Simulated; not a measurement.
# MgZn3O4: lattice vibrations and screening, part 3 of 4

This session takes MgZn3O4 and sets out to find the equilibrium cell, relax to small forces and stress and get the zone-centre modes.

DFT PBEsol, scalar-relativistic, plane waves, PAW.

### Step 4. Tight relaxation for the response runs


Contents of input.yaml:

```yaml
crystal:
  lattice:
    - [-3.2506886015, 0.0, 0.0]
    - [0.0, -0.0001012328, -5.1859703466]
    - [0.0, -5.6013293469, -0.0001094442]
  atoms:
    - { symbol: Mg, position: [0.5, 0.5019201435, 0.1686307197] }
    - { symbol: Zn, position: [0.0, 0.5042472718, 0.6655344111] }
    - { symbol: Zn, position: [1.0, -0.0013133019, 0.3334715027] }
    - { symbol: Zn, position: [0.5, 0.0006361637, 0.8324084752] }
    - { symbol: O, position: [1.0, 0.6184121413, 0.3318499728] }
    - { symbol: O, position: [0.5, 0.6192513534, 0.8338273639] }
    - { symbol: O, position: [0.5, 0.1197967323, 0.1672110288] }
    - { symbol: O, position: [0.0, 0.121009496, 0.6670665259] }
basis:
  ecutwfc: 420
kpoints:
  mp_grid: { grid: [8, 6, 6] }
hamiltonian:
  xc: pbesol
scf:
  occupations: { method: fixed }
output:
  forces: true
  stress: true
  eigenvalues: true
relax:
  adjacent_minimum: "off"
  f_tol: 0.0015
  max_steps: 50
  cell: { stress_tol: 0.02 }
```

The run is started by

```console
dft run input.yaml --threads 2 --pin off --max-ram 5120MiB --backend cpu --events-out ev --progress --plain --runs-dir out
```

The program printed:

```text
Warning: RAYON_NUM_THREADS=2 ignored (pool sized by the plan → 2); use --threads N
Engine: dft, aarch64-unknown-linux-gnu
Pseudopotentials: kind: paw
Pseudopotential: Mg, paw, valence charge 10, recommended cutoff 420 eV (normal), Mg.paw
Pseudopotential: Zn, paw, valence charge 12, recommended cutoff 420 eV (normal), Zn.paw
Pseudopotential: O, paw, valence charge 6, recommended cutoff 420 eV (normal), O.paw
Functional definition: PBEsol
  exchange = pbesol_x
  correlation = pbesol_c
Crystal: 8 atoms, lattice volume = 94.427 Å³
Basis set: ecut = 420 eV, 1857 PW (Γ), exchange–correlation on 48×72×80 points (8 copies of the dense FFT grid, shifted against one another)
Bands: 43, of which v1, the nominal top of the filled ones, is band 35 counted from 1 (34 counted from 0)
Symmetry: 2 space group operations
Space group: Pm (ITA 6), of the structure as read, at distance tolerance 4.6e-5 Å
k-points: 100 of 288 (time reversal used)
Non-local potential: Mg, projectors of the file, l = 0: 3, l = 1: 2, l = 2: 1
Non-local potential: Zn, projectors of the file, l = 0: 2, l = 1: 2, l = 2: 3, l = 3: 1
Non-local potential: O, projectors of the file, l = 0: 2, l = 1: 2, l = 2: 1
PAW form: soft (Blöchl's): semilocal exchange-correlation on the pseudo side does not see the compensation charge
PAW frozen core: Mg, regenerated for the run's functional, and the local potential with it (the file was generated under x = pbe(κ = 0.804, μ = 0.2195149727645171), c = pbe(β = 0.06672455060314922))
PAW frozen core: Zn, regenerated for the run's functional, and the local potential with it (the file was generated under x = pbe(κ = 0.804, μ = 0.2195149727645171), c = pbe(β = 0.06672455060314922))
PAW frozen core: O, regenerated for the run's functional, and the local potential with it (the file was generated under x = pbe(κ = 0.804, μ = 0.2195149727645171), c = pbe(β = 0.06672455060314922))
PAW one-centre angular grid: Mg, 110 points (default); XC on 64 Gauss nodes
PAW one-centre angular grid: Zn, 590 points (default); XC on 64 Gauss nodes
PAW one-centre angular grid: O, 110 points (default); XC on 64 Gauss nodes
Initial density: superposition of atomic densities (neutral atoms: chi_scale 0, normalization atom), corrected by the library's trained network
Initial wavefunctions: pseudopotential atomic-orbital guess
Functional: x = pbesol(κ = 0.804, μ = 0.12345679012345678), c = pbesol(β = 0.046)
SCF iter   1: F=—  HF=-14002.112524 eV  |F-HF|=—  |Δ(HF+E_count)|=         —  Δρ=1.54e-2  dr2=1.83e-1  ethr=1.77e-3  ⟨swp⟩=5.0  Hψ=15723  notcnv=0  defer=580
preconditioner: auto → Resta (q_TF=auto, 2.596 Å⁻¹)  ε∞=6.5  [insulator: Δε(μ)=1.105 eV  Ē_g=12.842 eV  n_scr=34 (ndim 8)  ℏωp=30.1 eV  f_vac=0.036  ε∞_Penn≈6.5]
SCF iter   2: F=—  HF=-14002.062392 eV  |F-HF|=—  |Δ(HF+E_count)|=   5.01e-2  Δρ=2.23e-3  dr2=2.24e-3  ethr=2.61e-4  ⟨swp⟩=3.0  Hψ=8411  notcnv=0  defer=589
SCF iter   3: F=—  HF=-14002.062212 eV  |F-HF|=—  |Δ(HF+E_count)|=   1.80e-4  Δρ=1.17e-3  dr2=1.01e-3  ethr=3.20e-6  ⟨swp⟩=2.0  Hψ=7622  notcnv=0  defer=600
SCF iter   4: F=—  HF=-14002.062228 eV  |F-HF|=—  |Δ(HF+E_count)|=   1.55e-5  Δρ=4.32e-4  dr2=1.74e-4  ethr=1.44e-6  ⟨swp⟩=1.4  Hψ=5027  notcnv=0  defer=477
SCF iter   5: F=—  HF=-14002.062221 eV  |F-HF|=—  |Δ(HF+E_count)|=   6.74e-6  Δρ=1.51e-4  dr2=2.11e-5  ethr=2.49e-7  ⟨swp⟩=2.0  Hψ=7489  notcnv=0  defer=271
SCF iter   6: F=—  HF=-14002.062283 eV  |F-HF|=—  |Δ(HF+E_count)|=   6.22e-5  Δρ=7.60e-5  dr2=3.47e-6  ethr=3.02e-8  ⟨swp⟩=2.0  Hψ=7394  notcnv=0  defer=268
SCF iter   7: F=—  HF=-14002.062284 eV  |F-HF|=—  |Δ(HF+E_count)|=   1.40e-6  Δρ=3.09e-5  dr2=7.43e-7  ethr=4.95e-9  ⟨swp⟩=2.0  Hψ=6732  notcnv=0  defer=268
SCF iter   8: F=-14002.062284 eV  HF=-14002.062284 eV  |F-HF|=9.55e-8  |Δ(HF+E_count)|=  9.09e-10  Δρ=8.24e-6  dr2=5.29e-8  ethr=1.43e-10  ⟨swp⟩=9.3  Hψ=24496  notcnv=0
SCF 1 converged in 8 iterations: F = -14002.062284 eV  dr2 = 5.29e-8
relax step   1: F+E_penalty+E_count = -14002.06228450 eV  Δ(F+E_penalty+E_count) = +0.000e0 eV  max|allowed force component| = 8.837e-4 eV/Å  Δτ_max = 0.0000 Å  P = -0.001 GPa  Ω = 94.427 Å³  (8 SCF iters, dr2 threshold 1.00e-7 eV, accepted)
Initial density: handed on by an earlier stage of this run
Initial wavefunctions: pseudopotential atomic-orbital guess (no wavefunctions were taken with the density)
iter 1 solved again at ethr=3.19e-8 eV; its pass at ethr=3.10e-3 eV (dr2=2.23e-5 eV) is discarded
SCF iter   1: F=—  HF=-14002.062224 eV  |F-HF|=—  |Δ(HF+E_count)|=         —  Δρ=9.01e-6  dr2=5.54e-8  ethr=3.19e-8  ⟨swp⟩=3.3  Hψ=27881  notcnv=0  defer=595
preconditioner: auto → Resta (q_TF=auto, 2.596 Å⁻¹)  ε∞=6.4  [insulator: Δε(μ)=1.237 eV  Ē_g=12.894 eV  n_scr=34 (ndim 8)  ℏωp=30.1 eV  f_vac=0.031  ε∞_Penn≈6.4]
SCF iter   2: F=—  HF=-14002.062284 eV  |F-HF|=—  |Δ(HF+E_count)|=   6.09e-5  Δρ=6.18e-6  dr2=3.07e-8  ethr=7.91e-11  ⟨swp⟩=3.0  Hψ=9525  notcnv=0  defer=472
SCF iter   3: F=—  HF=-14002.062285 eV  |F-HF|=—  |Δ(HF+E_count)|=   4.55e-8  Δρ=3.67e-6  dr2=1.02e-8  ethr=4.38e-11  ⟨swp⟩=2.0  Hψ=6760  notcnv=0  defer=472
SCF iter   4: F=—  HF=-14002.062285 eV  |F-HF|=—  |Δ(HF+E_count)|=  4.87e-10  Δρ=1.82e-6  dr2=1.79e-9  ethr=1.46e-11  ⟨swp⟩=2.0  Hψ=6732  notcnv=0  defer=473
SCF iter   5: F=—  HF=-14002.062285 eV  |F-HF|=—  |Δ(HF+E_count)|=  4.80e-10  Δρ=1.11e-6  dr2=4.85e-10  ethr=2.55e-12  ⟨swp⟩=2.0  Hψ=6732  notcnv=0  defer=473
SCF iter   6: F=—  HF=-14002.062285 eV  |F-HF|=—  |Δ(HF+E_count)|=  5.00e-10  Δρ=4.67e-7  dr2=2.00e-10  ethr=1.00e-12  ⟨swp⟩=2.0  Hψ=6680  notcnv=0  defer=473
SCF iter   7: F=—  HF=-14002.062285 eV  |F-HF|=—  |Δ(HF+E_count)|=  9.09e-12  Δρ=1.57e-7  dr2=1.36e-11  ethr=1.00e-12  ⟨swp⟩=2.6  Hψ=7173  notcnv=0  defer=473
SCF iter   8: F=-14002.062285 eV  HF=-14002.062285 eV  |F-HF|=1.82e-12  |Δ(HF+E_count)|=  5.46e-12  Δρ=7.30e-8  dr2=3.23e-12  ethr=1.00e-12  ⟨swp⟩=11.2  Hψ=25077  notcnv=0
SCF 2 converged in 8 iterations: F = -14002.062285 eV  dr2 = 3.23e-12
relax step   2: F+E_penalty+E_count = -14002.06228451 eV  Δ(F+E_penalty+E_count) = -1.173e-8 eV  max|allowed force component| = 8.919e-4 eV/Å  Δτ_max = 0.0000 Å  P = -0.001 GPa  Ω = 94.427 Å³  stress off target by 2.74e-3 GPa  SCF on the basis re-selected at this cell (its energy is not comparable with the rows above)  (8 SCF iters)
basis re-selected at this cell: Δ(F+E_penalty+E_count) = -1.173e-8 eV, ΔP = +0.000 GPa vs the last step (what re-selecting the basis moved, of the pressure what is left beyond the Pulay correction that the steps carried, after the strain that the cell walked since its last selection, with what the two solves' SCF thresholds leave and, on support functions, any second-order correction that the steps lacked; it is no measure of the basis error at this ecutwfc). This SCF's stress stands 2.74e-3 GPa from its target on what of the cell is left free (relax.cell.stress_tol is 2.00e-2 GPa) and its largest allowed force component is 8.92e-4 eV/Å (relax.f_tol is 1.50e-3 eV/Å): within both
SCF converged after 8 iterations
Free energy (F): -14002.062285 eV
Harris-Foulkes:  -14002.062285 eV  (|F-HF|=1.82e-12)
Internal energy: -14002.062285 eV  (E = F + TS)
E sigma→0 (E₀):  -14002.062285 eV
Fermi energy:    6.713115 eV
--- Per-component energies (eV) ---
  E_band       = -241.419423
  E_kinetic    = 1169.725038
  E_local      = -7871.462576  (includes V_loc(G=0)·N_el)
  E_nonlocal   = 2150.869867
  E_hartree    = 3126.360108
  E_xc         = -725.748356
  E_vxc        = -567.246383  (∫ρ·V_xc dr)
  E_paw        = -6274.516083  (= ΣΔE_a)
  E_vpaw       = -1376.034390  (= ΣTr[D̂ρ^β])
  E_aug_tail   = 0.008838  (compensation charges beyond the density's cutoff)
  E_ewald      = -5579.891199
  E_core_change = 2.592079  (= ΣΔE_core)
  E_smearing   = -0.000000  (= −TS)
  E_closure    = -0.000000  (closes the sum)
  Σ components = -14002.062285   (vs F -14002.062285, Δ=0.00e0)
--- Forces (eV/Å), atoms counted from 1 ---
  atom   1  Mg    -0.00000000    -0.00008122     0.00003446
  atom   2  Zn    -0.00000000    -0.00037418     0.00004606
  atom   3  Zn    -0.00000000    -0.00014094     0.00017927
  atom   4  Zn    -0.00000000     0.00038174     0.00009207
  atom   5  O     -0.00000000     0.00089179     0.00026766
  atom   6  O      0.00000000    -0.00025851    -0.00002418
  atom   7  O     -0.00000000    -0.00015541    -0.00037966
  atom   8  O     -0.00000000    -0.00026378    -0.00021666
  max |Σ_I F_I| component: 9.81e-7 eV/Å
--- Stress (GPa, compression-positive) ---
        0.001349       0.000000       0.000000
        0.000000      -0.001672      -0.000520
        0.000000      -0.000518      -0.002493
  P = ⅓ Tr σ = -0.0009 GPa (-0.009 kbar)
--- Band table (eV; the first three rows and the last of 100) ---
  k-point 0: bands = ["-65.6498", "-32.6121", "-32.6066", "-32.5946", "-11.0028", "-10.2795", "-10.2343", "-9.9870", "1.0487", "1.2327", "1.2575", "1.2786", "1.3761", "1.4682", "1.6132", "1.7340", "1.8046", "2.0583", "2.3561", "2.3976", "2.4260", "2.4757", "2.5380", "2.6005", "2.9654", "3.4891", "4.0370", "4.4708", "5.3855", "5.6202", "5.8271", "6.0232", "6.5764", "6.6827", "6.7131", "7.9497", "12.2885", "13.1242", "13.6920", "14.3050", "15.1048", "16.2147", "17.7676"]
  k-point 1: bands = ["-65.6498", "-32.6121", "-32.6066", "-32.5946", "-10.9644", "-10.3422", "-10.2161", "-9.9869", "1.0196", "1.2480", "1.2532", "1.2765", "1.4081", "1.4718", "1.6095", "1.7150", "1.8374", "2.0491", "2.3099", "2.3626", "2.4331", "2.5200", "2.5968", "2.6063", "2.9880", "3.4488", "4.0731", "4.5449", "5.5087", "5.6016", "5.6595", "6.0258", "6.2770", "6.5502", "6.6685", "8.4417", "12.1750", "12.8885", "14.2031", "14.4312", "15.0958", "16.1698", "17.9307"]
  k-point 2: bands = ["-65.6498", "-32.6121", "-32.6066", "-32.5946", "-10.8597", "-10.4836", "-10.1787", "-9.9997", "0.9931", "1.1842", "1.2926", "1.2993", "1.4535", "1.4886", "1.6578", "1.6606", "1.8803", "2.0141", "2.2685", "2.3115", "2.4296", "2.5171", "2.5933", "2.7067", "3.0598", "3.4208", "4.3100", "4.7134", "5.1873", "5.5189", "5.6477", "5.8476", "6.0711", "6.4562", "6.5622", "9.3361", "11.3588", "13.4380", "14.5114", "14.9193", "15.0840", "16.0716", "17.7643"]
  k-point 99: bands = ["-65.6489", "-32.6177", "-32.6104", "-32.6035", "-10.3008", "-10.1460", "-10.1325", "-10.0025", "0.7573", "0.8547", "1.1189", "1.1881", "1.6633", "1.7081", "1.7153", "1.7434", "1.8169", "2.0078", "2.2851", "2.5033", "2.5540", "2.6051", "2.6214", "2.7553", "2.9185", "3.1423", "3.5233", "4.8854", "4.9739", "5.2653", "5.3722", "5.4631", "5.5074", "5.5857", "5.6716", "12.4316", "12.6022", "12.6284", "12.9283", "15.2197", "15.2954", "15.3262", "16.6604"]
--- Relaxed structure (1 steps of the walk, 1 accepted, 1 SCFs on fresh bases) ---
  F+E_penalty+E_count = -14002.06228451 eV   max|allowed force component| = 8.919e-4 eV/Å   (the final SCF, on the basis selected at the relaxed cell)
  cell:  # Å, volume = 94.4271 Å³
    - [-3.2506886015, 0.0, 0.0]
    - [0.0, -0.0001012328, -5.1859703466]
    - [0.0, -5.6013293469, -0.0001094442]
  atoms:
    - { symbol: Mg, position: [0.5, 0.5019201435, 0.1686307197] }
    - { symbol: Zn, position: [-0.0, 0.5042472718000001, 0.6655344111000001] }
    - { symbol: Zn, position: [1.0, -0.0013133019000000003, 0.33347150270000003] }
    - { symbol: Zn, position: [0.5, 0.0006361637, 0.8324084752] }
    - { symbol: O, position: [1.0, 0.6184121413, 0.33184997280000006] }
    - { symbol: O, position: [0.5, 0.6192513534, 0.8338273639000001] }
    - { symbol: O, position: [0.5, 0.11979673230000001, 0.1672110288] }
    - { symbol: O, position: [-0.0, 0.12100949600000001, 0.6670665259000002] }
```

It took 53 s on 2 threads of Arm Neoverse V2, shared host; peak memory 0.62 GiB.

Relaxation path:

| step | E - E(step 1) (eV/cell) | largest force component (eV/Å) | pressure (GPa) | volume (Å³) |
| --- | --- | --- | --- | --- |
| 1 | 0.0000 | 0.0009 | 0.00 | 94.43 |
| 2 | 0.0000 | 0.0009 | 0.00 | 94.43 |

Step 1 is the start. Step 2 repeats the geometry before it on a plane-wave basis chosen anew for that cell, so its energy need not be comparable with the rows above.

|  | before | after | change |
| --- | --- | --- | --- |
| a (Å) | 3.251 | 3.251 | 0.0 % |
| b (Å) | 5.186 | 5.186 | 0.0 % |
| c (Å) | 5.601 | 5.601 | 0.0 % |
| volume (Å³/atom) | 11.80 | 11.80 | 0.0 % |
| shortest distance (Å) | 1.960 | 1.960 | 0.0 % |
| space group (0.01 Å) | Pm | Pm | same |

The run keeps the 2 symmetry operations of the start, so it could not have lowered the symmetry.

(Part 3 of 4 ends here.)
